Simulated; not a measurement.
# Cs3Ge8: one candidate of a structure search, part 3 of 3

The task: take a trial cell of Cs3Ge8 to zero force and stress.

DFT PBE, scalar-relativistic, plane waves, PAW. The steps go on from the part before.

## (5) A further run, with the input changed

File input.yaml:

```yaml
crystal:
  lattice:
    - [-4.4438778694, 4.4438778694, 4.4438778694]
    - [4.4438778694, -4.4438778694, 4.4438778694]
    - [4.4438778694, 4.4438778694, -4.4438778694]
  atoms:
    - { symbol: Cs, position: [0.0, 0.5, 0.5] }
    - { symbol: Cs, position: [0.5, 0.0, 0.5] }
    - { symbol: Cs, position: [0.5, 0.5, 0.0] }
    - { symbol: Ge, position: [0.2941379975, 0.2941379975, 0.2941379975] }
    - { symbol: Ge, position: [0.0, 0.0, 0.7058620025] }
    - { symbol: Ge, position: [0.0, 0.7058620025, 0.0] }
    - { symbol: Ge, position: [0.7058620025, 0.0, 0.0] }
    - { symbol: Ge, position: [0.7058620025, 0.7058620025, 0.7058620025] }
    - { symbol: Ge, position: [0.0, 0.0, 0.2941379975] }
    - { symbol: Ge, position: [0.0, 0.2941379975, 0.0] }
    - { symbol: Ge, position: [0.2941379975, 0.0, 0.0] }
basis:
  ecutwfc: "80 eV"
kpoints:
  mp_grid: { grid: [6, 6, 6] }
hamiltonian:
  xc: pbe
scf:
  occupations: { method: gaussian, width: 0.1 }
  max_iter: 60
output:
  forces: true
  eigenvalues: true
  stress: true
```

Run with:

```bash
$ dft run input.yaml --threads 1 --pin off --max-ram 2560MiB --backend cpu --events-out ev --progress --plain --runs-dir out
```

What it wrote, cut to the lines that bear on the results:

```text
Warning: basis.ecutwfc = 80 eV is below the records' recommended 420 eV, and the density's cutoff is lower with it unless basis.ecutrho_ratio is high enough to keep the records' density cutoff: compare with a run at a higher cutoff
Warning: RAYON_NUM_THREADS=1 ignored (pool sized by the plan → 1); use --threads N
[...]
Pseudopotentials: kind: paw
Pseudopotential: Cs, paw, valence charge 9, recommended cutoff 420 eV (normal), Cs.paw
Pseudopotential: Ge, paw, valence charge 14, recommended cutoff 420 eV (normal), Ge.paw
Functional definition: PBE
[...]
  atom   3  Cs     0.00000000    -0.00000000    -0.00000000
  atom   4  Ge    -0.21748226    -0.21748226    -0.21748226
  atom   5  Ge     0.21748226     0.21748226    -0.21748226
  atom   6  Ge     0.21748226    -0.21748226     0.21748226
  atom   7  Ge    -0.21748226     0.21748226     0.21748226
  atom   8  Ge     0.21748226     0.21748226     0.21748226
[...]
--- Stress (GPa, compression-positive) ---
     -174.936797      -0.000000       0.000000
        0.000000    -174.936797      -0.000000
       -0.000000       0.000000    -174.936797
  P = ⅓ Tr σ = -174.9368 GPa (-1749.368 kbar)
--- Band table (eV; the first three rows and the last of 16) ---
[...]
```

Run time: 22 s. Hardware: 1 thread of Intel Xeon at 2.50GHz (Skylake/Cascade Lake), shared host; peak memory 0.37 GiB.

## (6) Can this result be trusted?

The program finished normally, with warnings (cutoff below recommended). It gives a pressure of -175 GPa, far from the sound run.

In the input, basis.ecutwfc is 80 eV. The cutoff lies far under what these potentials need. The potentials' recommended cutoff is 420 eV.

The way back: set basis.ecutwfc to 420.

| run | ending | energy change | pressure (GPa) | gap (eV) | force (eV/Å) | cycles | time |
| --- | --- | --- | --- | --- | --- | --- | --- |
| step 4 | converged | 0 | 0.0 | 0.00 | 0.01 | - | 5.8 min |
| altered | converged | +405.76 eV/atom | -174.9 | 0.00 | 0.38 | 17 | 22 s |

Changing the cutoff moves the energy by +405.76 eV/atom, and the pressure goes from 0.0 to -174.9 GPa and the largest force goes from 0.01 to 0.38 eV/Å. The lower cutoff gives the higher energy: the smaller basis describes the state less well. The log warns that the cutoff is under what these potentials recommend, so the shift is basis error.

## (7) Outcome

This closing draws on all 3 parts. Changes of volume or cell count from the first structure of part 1.

| quantity | value |
| --- | --- |
| symmetry at the end (tolerance 0.05 Å) | space group Im-3m (No. 229) |
| conventional cell | a = 8.888 Å, b = 8.888 Å, c = 8.888 Å, α = 90.00°, β = 90.00°, γ = 90.00° |
| volume | 31.91 Å³/atom |
| energy over the elements | 0.00 eV/atom |
| gap on the mesh | none (metal) |

What this shows: The space group Im-3m (No. 229) is kept, and the volume per atom grows by 61.9 % from the first guess. The formation energy of this structure is too near zero to say whether it is bound against the elements. No finished test with a distortion of lower symmetry is shown, so the end may be a saddle point.
